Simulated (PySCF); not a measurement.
# C2H4BNO2: core binding energies at several levels of theory, part 2 of 3

PySCF 2.14.0. Atoms count from 0. The steps go on from the part before.

## (6) X-ray photoelectron lines: PBE, X2C

What the job is given:

```
{"job": {"kind": "xps", "xc": "PBE"}, "charge": 0, "multiplicity": 1}
O     -1.485898    -0.669446    -0.889257
B     -0.580676    -0.158230    -0.006346
O     -0.848953     0.144583     1.296530
C      0.865613     0.113244    -0.532325
C      1.761172     1.056621     0.131242
N      2.047732    -0.108145     0.456658
H     -2.368592    -0.817349    -0.538826
H     -1.734191    -0.073633     1.600551
H      1.092340    -0.158868    -1.572826
H      2.087106     2.082197     0.322304
```

Level: delta-SCF UKS PBE, pcX-2 on the ionised atom, pcseg-1 elsewhere, spin-free X2C.

Standard output:

```text
ground state, core basis on atom 0 (O), 135 functions
  cycle   1  E = -308.31391779  |g| = 1.00e+00
  cycle   2  E = -307.80275303  |g| = 1.90e+00
  cycle   3  E = -308.49328269  |g| = 1.79e-01
  cycle   4  E = -308.49515077  |g| = 1.57e-01
  cycle   5  E = -308.49991446  |g| = 5.49e-02
  cycle   6  E = -308.50058073  |g| = 1.62e-02
  cycle   7  E = -308.50062630  |g| = 5.21e-03
  cycle   8  E = -308.50063221  |g| = 9.63e-04
  cycle   9  E = -308.50063244  |g| = 3.30e-04
  E(ground) = -308.50094968 Eh
hole in O 1s of atom 0
  cycle   1  E = -287.91857748  |g| = 2.24e+00
  cycle   2  E = -285.18671285  |g| = 2.87e+00
  cycle   3  E = -288.01260547  |g| = 1.21e+00
  cycle   4  E = -288.40069647  |g| = 8.24e-01
  cycle   5  E = -288.63451737  |g| = 4.25e-01
  cycle   6  E = -288.71196394  |g| = 1.43e-01
  cycle   7  E = -288.71865985  |g| = 6.37e-02
  cycle   8  E = -288.72040067  |g| = 1.12e-02
  cycle   9  E = -288.72044450  |g| = 4.68e-03
  cycle  10  E = -288.72045659  |g| = 1.59e-03
  cycle  11  E = -288.72045824  |g| = 6.39e-04
  cycle  12  E = -288.72045787  |g| = 7.38e-05
  E(ion) = -288.72075208 Eh   <S^2> = 0.7561   hole on atom = 1.000   binding energy = 538.247 eV
ground state, core basis on atom 1 (B), 135 functions
  cycle   1  E = -308.47163327  |g| = 6.67e-02
  cycle   2  E = -308.47090163  |g| = 7.29e-02
  cycle   3  E = -308.47167329  |g| = 3.58e-02
  cycle   4  E = -308.47186847  |g| = 1.50e-02
  cycle   5  E = -308.47191145  |g| = 4.62e-03
  cycle   6  E = -308.47191645  |g| = 1.03e-03
  cycle   7  E = -308.47191704  |g| = 2.30e-04
  E(ground) = -308.47233428 Eh
hole in B 1s of atom 1
  cycle   1  E = -300.85975182  |g| = 1.19e+00
  cycle   2  E = -298.89197658  |g| = 2.13e+00
  cycle   3  E = -300.91536818  |g| = 8.18e-01
  cycle   4  E = -301.11296626  |g| = 5.61e-01
  cycle   5  E = -301.22750457  |g| = 2.43e-01
  cycle   6  E = -301.25472153  |g| = 8.99e-02
  cycle   7  E = -301.25824171  |g| = 2.95e-02
  cycle   8  E = -301.25856522  |g| = 4.60e-03
  cycle   9  E = -301.25856551  |g| = 4.80e-03
  cycle  10  E = -301.25857472  |g| = 1.02e-03
  cycle  11  E = -301.25857559  |g| = 4.75e-04
  E(ion) = -301.25896275 Eh   <S^2> = 0.7667   hole on atom = 1.000   binding energy = 196.286 eV
ground state, core basis on atom 3 (C), 135 functions
  cycle   1  E = -308.47396778  |g| = 7.51e-02
  cycle   2  E = -308.47367958  |g| = 4.35e-02
  cycle   3  E = -308.47353157  |g| = 5.09e-02
  cycle   4  E = -308.47405137  |g| = 1.70e-02
  cycle   5  E = -308.47411471  |g| = 3.22e-03
  cycle   6  E = -308.47411799  |g| = 3.77e-04
  E(ground) = -308.47418316 Eh
hole in C 1s of atom 3
  cycle   1  E = -297.25139306  |g| = 1.53e+00
  cycle   2  E = -295.90911283  |g| = 2.26e+00
  cycle   3  E = -297.65018312  |g| = 6.03e-01
  cycle   4  E = -297.66785570  |g| = 5.41e-01
  cycle   5  E = -297.78958740  |g| = 2.04e-01
  cycle   6  E = -297.80876811  |g| = 4.66e-02
  cycle   7  E = -297.80963137  |g| = 1.55e-02
  cycle   8  E = -297.80971990  |g| = 5.67e-03
  cycle   9  E = -297.80973305  |g| = 1.62e-03
  cycle  10  E = -297.80973293  |g| = 8.06e-04
  cycle  11  E = -297.80973381  |g| = 1.87e-04
  E(ion) = -297.80977815 Eh   <S^2> = 0.7634   hole on atom = 1.000   binding energy = 290.193 eV
ground state, core basis on atom 4 (C), 135 functions
  cycle   1  E = -308.47586922  |g| = 7.60e-02
  cycle   2  E = -308.47515607  |g| = 6.09e-02
  cycle   3  E = -308.47464743  |g| = 7.74e-02
  cycle   4  E = -308.47591383  |g| = 2.04e-02
  cycle   5  E = -308.47601447  |g| = 1.39e-03
  cycle   6  E = -308.47601439  |g| = 5.70e-04
  cycle   7  E = -308.47601498  |g| = 1.80e-04
  E(ground) = -308.47595565 Eh
hole in C 1s of atom 4
  cycle   1  E = -297.21914090  |g| = 1.52e+00
  cycle   2  E = -294.16305281  |g| = 2.60e+00
  cycle   3  E = -297.06763127  |g| = 1.16e+00
  cycle   4  E = -297.56297721  |g| = 6.98e-01
  cycle   5  E = -297.70150788  |g| = 3.89e-01
  cycle   6  E = -297.76314686  |g| = 1.18e-01
  cycle   7  E = -297.76825809  |g| = 4.97e-02
  cycle   8  E = -297.76924080  |g| = 1.61e-02
  cycle   9  E = -297.76933743  |g| = 8.04e-03
  cycle  10  E = -297.76937042  |g| = 2.41e-03
  cycle  11  E = -297.76937666  |g| = 1.34e-03
  cycle  12  E = -297.76938011  |g| = 5.71e-04
  cycle  13  E = -297.76938039  |g| = 1.74e-04
  E(ion) = -297.76934138 Eh   <S^2> = 0.7882   hole on atom = 1.000   binding energy = 291.342 eV
ground state, core basis on atom 5 (N), 135 functions
  cycle   1  E = -308.48505544  |g| = 9.39e-02
  cycle   2  E = -308.48318633  |g| = 9.74e-02
  cycle   3  E = -308.48283327  |g| = 1.05e-01
  cycle   4  E = -308.48526126  |g| = 3.31e-03
  cycle   5  E = -308.48526319  |g| = 1.76e-03
  cycle   6  E = -308.48526536  |g| = 1.97e-04
  E(ground) = -308.48519668 Eh
hole in N 1s of atom 5
  cycle   1  E = -292.92076981  |g| = 1.87e+00
  cycle   2  E = -289.59945510  |g| = 2.90e+00
  cycle   3  E = -292.96926798  |g| = 1.15e+00
  cycle   4  E = -293.55055902  |g| = 4.54e-01
  cycle   5  E = -293.58862903  |g| = 3.09e-01
  cycle   6  E = -293.62376816  |g| = 8.34e-02
  cycle   7  E = -293.62647912  |g| = 3.07e-02
  cycle   8  E = -293.62685322  |g| = 1.09e-02
  cycle   9  E = -293.62690134  |g| = 2.71e-03
  cycle  10  E = -293.62690445  |g| = 1.21e-03
  cycle  11  E = -293.62690513  |g| = 5.99e-04
  cycle  12  E = -293.62690641  |g| = 3.09e-04
  E(ion) = -293.62682800 Eh   <S^2> = 0.7751   hole on atom = 1.000   binding energy = 404.317 eV
```

Run time: 31 s. Hardware: 1 thread of Arm Neoverse N1, shared host; peak memory 0.45 GiB.

Binding energies by hole, beside the orbital energy of the ground state; the difference holds orbital relaxation and, for a density functional, its self-interaction error:

| hole | stands for | environment | ΔSCF (eV) | −ε (eV) | ⟨S²⟩ |
| --- | --- | --- | --- | --- | --- |
| O1s on O0 | O0, O2 | oxygen bonded to B, H | 538.25 | 511.1 | 0.756 |
| B1s on B1 | B1 | boron bonded to C, 2 O | 196.29 | 177.8 | 0.767 |
| C1s on C3 | C3 | three-membered-ring carbon | 290.19 | 269.5 | 0.763 |
| C1s on C4 | C4 | C=N carbon | 291.34 | 270.4 | 0.788 |
| N1s on N5 | N5 | imine nitrogen | 404.32 | 381.1 | 0.775 |

Each hole run stands for the others of its class of like atoms.

## (7) Core-electron binding energies: HF, X2C

The job, as its differences from that of step 6:

```diff
@@ -1,2 +1,2 @@
-{"job": {"kind": "xps", "xc": "PBE"}, "charge": 0, "multiplicity": 1}
+{"job": {"kind": "xps", "xc": "HF"}, "charge": 0, "multiplicity": 1}
 O     -1.485898    -0.669446    -0.889257
```

Level: delta-SCF UKS HF, pcX-2 on the ionised atom, pcseg-1 elsewhere, spin-free X2C.

Standard output:

```text
ground state, core basis on atom 0 (O), 135 functions
  cycle   1  E = -306.95593147  |g| = 7.38e-01
  cycle   2  E = -307.05629245  |g| = 4.18e-01
  cycle   3  E = -307.08783427  |g| = 7.56e-02
  cycle   4  E = -307.08960088  |g| = 3.17e-02
  cycle   5  E = -307.08987682  |g| = 8.70e-03
  cycle   6  E = -307.08991672  |g| = 3.99e-03
  cycle   7  E = -307.08992846  |g| = 1.62e-03
  cycle   8  E = -307.08993120  |g| = 6.91e-04
  cycle   9  E = -307.08993170  |g| = 2.13e-04
  E(ground) = -307.08993170 Eh
hole in O 1s of atom 0
  cycle   1  E = -286.49674889  |g| = 2.20e+00
  cycle   2  E = -287.02981003  |g| = 1.11e+00
  cycle   3  E = -287.28474253  |g| = 1.03e-01
  cycle   4  E = -287.28771493  |g| = 2.83e-02
  cycle   5  E = -287.28811239  |g| = 1.47e-02
  cycle   6  E = -287.28830980  |g| = 5.43e-03
  cycle   7  E = -287.28834247  |g| = 2.34e-03
  cycle   8  E = -287.28834672  |g| = 9.11e-04
  cycle   9  E = -287.28834763  |g| = 3.12e-04
  E(ion) = -287.28834763 Eh   <S^2> = 0.7672   hole on atom = 1.000   binding energy = 538.829 eV
ground state, core basis on atom 1 (B), 135 functions
  cycle   1  E = -307.05954778  |g| = 4.05e-02
  cycle   2  E = -307.05975627  |g| = 1.94e-02
  cycle   3  E = -307.05981920  |g| = 3.91e-03
  cycle   4  E = -307.05982243  |g| = 5.99e-04
  cycle   5  E = -307.05982254  |g| = 2.62e-04
  E(ground) = -307.05982254 Eh
hole in B 1s of atom 1
  cycle   1  E = -299.41594666  |g| = 1.16e+00
  cycle   2  E = -299.67878707  |g| = 5.17e-01
  cycle   3  E = -299.77984891  |g| = 1.49e-01
  cycle   4  E = -299.78881907  |g| = 3.60e-02
  cycle   5  E = -299.78953089  |g| = 1.42e-02
  cycle   6  E = -299.78977053  |g| = 8.13e-03
  cycle   7  E = -299.78986465  |g| = 4.25e-03
  cycle   8  E = -299.78990120  |g| = 2.03e-03
  cycle   9  E = -299.78991134  |g| = 1.13e-03
  cycle  10  E = -299.78991546  |g| = 7.45e-04
  cycle  11  E = -299.78991786  |g| = 6.53e-04
  cycle  12  E = -299.78991989  |g| = 6.25e-04
  cycle  13  E = -299.78992306  |g| = 5.95e-04
  cycle  14  E = -299.78992853  |g| = 5.43e-04
  cycle  15  E = -299.78994086  |g| = 3.92e-04
  E(ion) = -299.78994086 Eh   <S^2> = 0.7751   hole on atom = 1.000   binding energy = 197.824 eV
ground state, core basis on atom 3 (C), 135 functions
  cycle   1  E = -307.06365004  |g| = 3.31e-02
  cycle   2  E = -307.06380466  |g| = 7.28e-03
  cycle   3  E = -307.06381575  |g| = 3.57e-03
  cycle   4  E = -307.06381856  |g| = 6.01e-04
  cycle   5  E = -307.06381870  |g| = 2.78e-04
  E(ground) = -307.06381870 Eh
hole in C 1s of atom 3
  cycle   1  E = -295.81493939  |g| = 1.50e+00
  cycle   2  E = -296.10991070  |g| = 8.84e-01
  cycle   3  E = -296.36401342  |g| = 1.51e-01
  cycle   4  E = -296.37338893  |g| = 4.97e-02
  cycle   5  E = -296.37479132  |g| = 2.12e-02
  cycle   6  E = -296.37546580  |g| = 1.36e-02
  cycle   7  E = -296.37600738  |g| = 8.27e-03
  cycle   8  E = -296.37627546  |g| = 4.63e-03
  cycle   9  E = -296.37636108  |g| = 2.69e-03
  cycle  10  E = -296.37639006  |g| = 1.35e-03
  cycle  11  E = -296.37639664  |g| = 5.03e-04
  cycle  12  E = -296.37639728  |g| = 2.16e-04
  E(ion) = -296.37639728 Eh   <S^2> = 0.8190   hole on atom = 1.000   binding energy = 290.820 eV
ground state, core basis on atom 4 (C), 135 functions
  cycle   1  E = -307.06525489  |g| = 3.02e-02
  cycle   2  E = -307.06537593  |g| = 7.15e-03
  cycle   3  E = -307.06538675  |g| = 3.78e-03
  cycle   4  E = -307.06539004  |g| = 6.85e-04
  cycle   5  E = -307.06539020  |g| = 3.46e-04
  E(ground) = -307.06539020 Eh
hole in C 1s of atom 4
  cycle   1  E = -295.77147987  |g| = 1.49e+00
  cycle   2  E = -296.04068064  |g| = 9.30e-01
  cycle   3  E = -296.30740894  |g| = 2.02e-01
  cycle   4  E = -296.32444980  |g| = 6.69e-02
  cycle   5  E = -296.32737226  |g| = 2.99e-02
  cycle   6  E = -296.32944406  |g| = 2.50e-02
  cycle   7  E = -296.33167758  |g| = 2.29e-02
  cycle   8  E = -296.33413105  |g| = 2.15e-02
  cycle   9  E = -296.33884586  |g| = 1.54e-02
  cycle  10  E = -296.34071555  |g| = 6.83e-03
  cycle  11  E = -296.34056307  |g| = 6.37e-03
  cycle  12  E = -296.34076767  |g| = 3.57e-03
  cycle  13  E = -296.34078395  |g| = 2.46e-03
  cycle  14  E = -296.34081439  |g| = 1.02e-03
  cycle  15  E = -296.34081612  |g| = 6.87e-04
  cycle  16  E = -296.34081707  |g| = 5.94e-04
  cycle  17  E = -296.34081859  |g| = 1.41e-04
  E(ion) = -296.34081859 Eh   <S^2> = 1.1993   hole on atom = 1.000   binding energy = 291.830 eV
ground state, core basis on atom 5 (N), 135 functions
  cycle   1  E = -307.07449709  |g| = 3.21e-02
  cycle   2  E = -307.07460137  |g| = 1.11e-02
  cycle   3  E = -307.07462036  |g| = 6.40e-03
  cycle   4  E = -307.07462873  |g| = 5.09e-04
  cycle   5  E = -307.07462888  |g| = 2.23e-04
  E(ground) = -307.07462888 Eh
hole in N 1s of atom 5
  cycle   1  E = -291.48277051  |g| = 1.83e+00
  cycle   2  E = -291.75089627  |g| = 1.26e+00
  cycle   3  E = -292.18907710  |g| = 1.70e-01
  cycle   4  E = -292.20113741  |g| = 4.53e-02
  cycle   5  E = -292.20274243  |g| = 2.43e-02
  cycle   6  E = -292.20417391  |g| = 1.62e-02
  cycle   7  E = -292.20518989  |g| = 1.10e-02
  cycle   8  E = -292.20567656  |g| = 7.09e-03
  cycle   9  E = -292.20591096  |g| = 3.12e-03
  cycle  10  E = -292.20595895  |g| = 1.53e-03
  cycle  11  E = -292.20596734  |g| = 1.03e-03
  cycle  12  E = -292.20597083  |g| = 6.66e-04
  cycle  13  E = -292.20597261  |g| = 3.64e-04
  E(ion) = -292.20597261 Eh   <S^2> = 0.8924   hole on atom = 1.000   binding energy = 404.597 eV
```

Wall time 34 s (1 thread of Arm Neoverse N1, shared host); peak memory 0.45 GiB.

The holes in one table. −ε is the ground-state orbital energy:

```
     hole  stands for                 environment          ΔSCF (eV)  −ε (eV)   ⟨S²⟩
O1s on O0      O0, O2       oxygen bonded to B, H             538.83    560.4  0.767
B1s on B1          B1      boron bonded to C, 2 O             197.82    208.0  0.775
C1s on C3          C3  three-membered-ring carbon             290.82    306.1  0.819
C1s on C4          C4                  C=N carbon  291.83 (doubtful)    307.3  1.199
N1s on N5          N5              imine nitrogen  404.60 (doubtful)    424.3  0.892
```

Each hole run stands for the others of its class of like atoms.

Doubtful: the ion did not converge, its hole moved, or its ⟨S²⟩ is well above 0.75.

## (8) Core-electron binding energies: SCAN, X2C

The job, as its differences from that of step 7:

```diff
@@ -1,2 +1,2 @@
-{"job": {"kind": "xps", "xc": "HF"}, "charge": 0, "multiplicity": 1}
+{"job": {"kind": "xps", "basis": "pcX-1"}, "charge": 0, "multiplicity": 1}
 O     -1.485898    -0.669446    -0.889257
```

With the program's defaults for keys left out, this is: delta-SCF UKS SCAN, pcX-1 on the ionised atom, pcseg-1 elsewhere, spin-free X2C.

Standard output:

```text
ground state, core basis on atom 0 (O), 114 functions
  cycle   1  E = -308.50896895  |g| = 9.35e-01
  cycle   2  E = -308.24680365  |g| = 1.51e+00
  cycle   3  E = -308.66163317  |g| = 1.71e-01
  cycle   4  E = -308.66547721  |g| = 1.11e-01
  cycle   5  E = -308.66808546  |g| = 3.08e-02
  cycle   6  E = -308.66829937  |g| = 1.07e-02
  cycle   7  E = -308.66831523  |g| = 4.76e-03
  cycle   8  E = -308.66831880  |g| = 1.11e-03
  cycle   9  E = -308.66831979  |g| = 2.42e-04
  E(ground) = -308.68095702 Eh
hole in O 1s of atom 0
  cycle   1  E = -288.05647831  |g| = 2.21e+00
  cycle   2  E = -285.75818179  |g| = 2.57e+00
  cycle   3  E = -288.26527116  |g| = 1.09e+00
  cycle   4  E = -288.63090162  |g| = 6.74e-01
  cycle   5  E = -288.78476820  |g| = 3.50e-01
  cycle   6  E = -288.84002858  |g| = 1.02e-01
  cycle   7  E = -288.84349753  |g| = 4.47e-02
  cycle   8  E = -288.84431940  |g| = 8.66e-03
  cycle   9  E = -288.84434828  |g| = 3.10e-03
  cycle  10  E = -288.84435293  |g| = 1.24e-03
  cycle  11  E = -288.84435428  |g| = 5.67e-04
  cycle  12  E = -288.84435411  |g| = 1.45e-04
  E(ion) = -288.85920671 Eh   <S^2> = 0.7606   hole on atom = 1.000   binding energy = 539.377 eV
ground state, core basis on atom 1 (B), 114 functions
  cycle   1  E = -308.66607492  |g| = 3.28e-02
  cycle   2  E = -308.66589613  |g| = 4.09e-02
  cycle   3  E = -308.66618354  |g| = 1.03e-02
  cycle   4  E = -308.66620001  |g| = 4.63e-03
  cycle   5  E = -308.66620250  |g| = 1.42e-03
  cycle   6  E = -308.66620411  |g| = 5.25e-04
  cycle   7  E = -308.66620302  |g| = 1.65e-04
  E(ground) = -308.68220151 Eh
hole in B 1s of atom 1
  cycle   1  E = -301.03034035  |g| = 1.17e+00
  cycle   2  E = -299.50488321  |g| = 1.88e+00
  cycle   3  E = -301.14208001  |g| = 7.13e-01
  cycle   4  E = -301.31451919  |g| = 4.63e-01
  cycle   5  E = -301.39742590  |g| = 1.85e-01
  cycle   6  E = -301.41380244  |g| = 6.04e-02
  cycle   7  E = -301.41531884  |g| = 2.32e-02
  cycle   8  E = -301.41552622  |g| = 5.64e-03
  cycle   9  E = -301.41554132  |g| = 4.26e-03
  cycle  10  E = -301.41554827  |g| = 2.21e-03
  cycle  11  E = -301.41555218  |g| = 1.19e-03
  cycle  12  E = -301.41555414  |g| = 6.45e-04
  cycle  13  E = -301.41555468  |g| = 3.15e-04
  E(ion) = -301.43138956 Eh   <S^2> = 0.7762   hole on atom = 1.000   binding energy = 197.305 eV
ground state, core basis on atom 3 (C), 114 functions
  cycle   1  E = -308.66711435  |g| = 3.10e-02
  cycle   2  E = -308.66696425  |g| = 3.74e-02
  cycle   3  E = -308.66725843  |g| = 9.48e-03
  cycle   4  E = -308.66726989  |g| = 7.20e-03
  cycle   5  E = -308.66728049  |g| = 2.28e-03
  cycle   6  E = -308.66728155  |g| = 2.58e-04
  E(ground) = -308.68277131 Eh
hole in C 1s of atom 3
  cycle   1  E = -297.41165128  |g| = 1.51e+00
  cycle   2  E = -296.48105344  |g| = 1.98e+00
  cycle   3  E = -297.83595272  |g| = 5.60e-01
  cycle   4  E = -297.88235627  |g| = 4.29e-01
  cycle   5  E = -297.96208615  |g| = 1.53e-01
  cycle   6  E = -297.97319433  |g| = 3.65e-02
  cycle   7  E = -297.97376563  |g| = 1.12e-02
  cycle   8  E = -297.97382196  |g| = 6.47e-03
  cycle   9  E = -297.97385052  |g| = 2.73e-03
  cycle  10  E = -297.97385790  |g| = 2.32e-03
  cycle  11  E = -297.97386252  |g| = 9.72e-04
  cycle  12  E = -297.97386336  |g| = 2.61e-04
  E(ion) = -297.98717673 Eh   <S^2> = 0.7787   hole on atom = 1.000   binding energy = 291.042 eV
ground state, core basis on atom 4 (C), 114 functions
  cycle   1  E = -308.66699401  |g| = 4.70e-02
  cycle   2  E = -308.66575414  |g| = 8.47e-02
  cycle   3  E = -308.66740693  |g| = 1.84e-02
  cycle   4  E = -308.66747025  |g| = 8.21e-03
  cycle   5  E = -308.66748619  |g| = 1.50e-03
  cycle   6  E = -308.66748673  |g| = 4.99e-04
  E(ground) = -308.68347920 Eh
hole in C 1s of atom 4
  cycle   1  E = -297.37341852  |g| = 1.50e+00
  cycle   2  E = -294.74982225  |g| = 2.35e+00
  cycle   3  E = -297.26067320  |g| = 1.13e+00
  cycle   4  E = -297.78025594  |g| = 5.80e-01
  cycle   5  E = -297.87374363  |g| = 3.43e-01
  cycle   6  E = -297.92596637  |g| = 9.09e-02
  cycle   7  E = -297.92918738  |g| = 3.48e-02
  cycle   8  E = -297.92988398  |g| = 1.60e-02
  cycle   9  E = -297.93023829  |g| = 1.13e-02
  cycle  10  E = -297.93048938  |g| = 9.28e-03
  cycle  11  E = -297.93072168  |g| = 5.51e-03
  cycle  12  E = -297.93081064  |g| = 3.38e-03
  cycle  13  E = -297.93083813  |g| = 1.59e-03
  cycle  14  E = -297.93084424  |g| = 7.48e-04
  cycle  15  E = -297.93084523  |g| = 3.69e-04
  E(ion) = -297.94452630 Eh   <S^2> = 0.9083   hole on atom = 1.000   binding energy = 292.222 eV
ground state, core basis on atom 5 (N), 114 functions
  cycle   1  E = -308.66697676  |g| = 6.20e-02
  cycle   2  E = -308.66239635  |g| = 1.55e-01
  cycle   3  E = -308.66769643  |g| = 1.33e-02
  cycle   4  E = -308.66773066  |g| = 6.44e-03
  cycle   5  E = -308.66774070  |g| = 1.78e-03
  cycle   6  E = -308.66774218  |g| = 4.23e-04
  E(ground) = -308.68158600 Eh
hole in N 1s of atom 5
  cycle   1  E = -293.07473125  |g| = 1.85e+00
  cycle   2  E = -290.29304654  |g| = 2.60e+00
  cycle   3  E = -293.15250072  |g| = 1.11e+00
  cycle   4  E = -293.72932993  |g| = 3.63e-01
  cycle   5  E = -293.75592880  |g| = 2.48e-01
  cycle   6  E = -293.77909746  |g| = 6.35e-02
  cycle   7  E = -293.78072692  |g| = 2.22e-02
  cycle   8  E = -293.78092208  |g| = 9.68e-03
  cycle   9  E = -293.78097410  |g| = 3.45e-03
  cycle  10  E = -293.78098852  |g| = 1.83e-03
  cycle  11  E = -293.78099197  |g| = 9.91e-04
  cycle  12  E = -293.78099253  |g| = 5.04e-04
  cycle  13  E = -293.78099263  |g| = 1.52e-04
  E(ion) = -293.79455981 Eh   <S^2> = 0.7995   hole on atom = 1.000   binding energy = 405.097 eV
```

Run time: 40 s. Hardware: 1 thread of Arm Neoverse N1, shared host; peak memory 0.45 GiB.

The holes in one table. −ε is the ground-state orbital energy:

| hole | stands for | environment | ΔSCF (eV) | −ε (eV) | ⟨S²⟩ |
| --- | --- | --- | --- | --- | --- |
| O1s on O0 | O0, O2 | oxygen bonded to B, H | 539.38 | 516.8 | 0.761 |
| B1s on B1 | B1 | boron bonded to C, 2 O | 197.30 | 180.8 | 0.776 |
| C1s on C3 | C3 | three-membered-ring carbon | 291.04 | 273.9 | 0.779 |
| C1s on C4 | C4 | C=N carbon | 292.22 (doubtful) | 275.0 | 0.908 |
| N1s on N5 | N5 | imine nitrogen | 405.10 | 386.1 | 0.799 |

Each hole run stands for the others of its class of like atoms.

Doubtful: the ion did not converge, its hole moved, or its ⟨S²⟩ is well above 0.75.

[end of part 2 of 3]
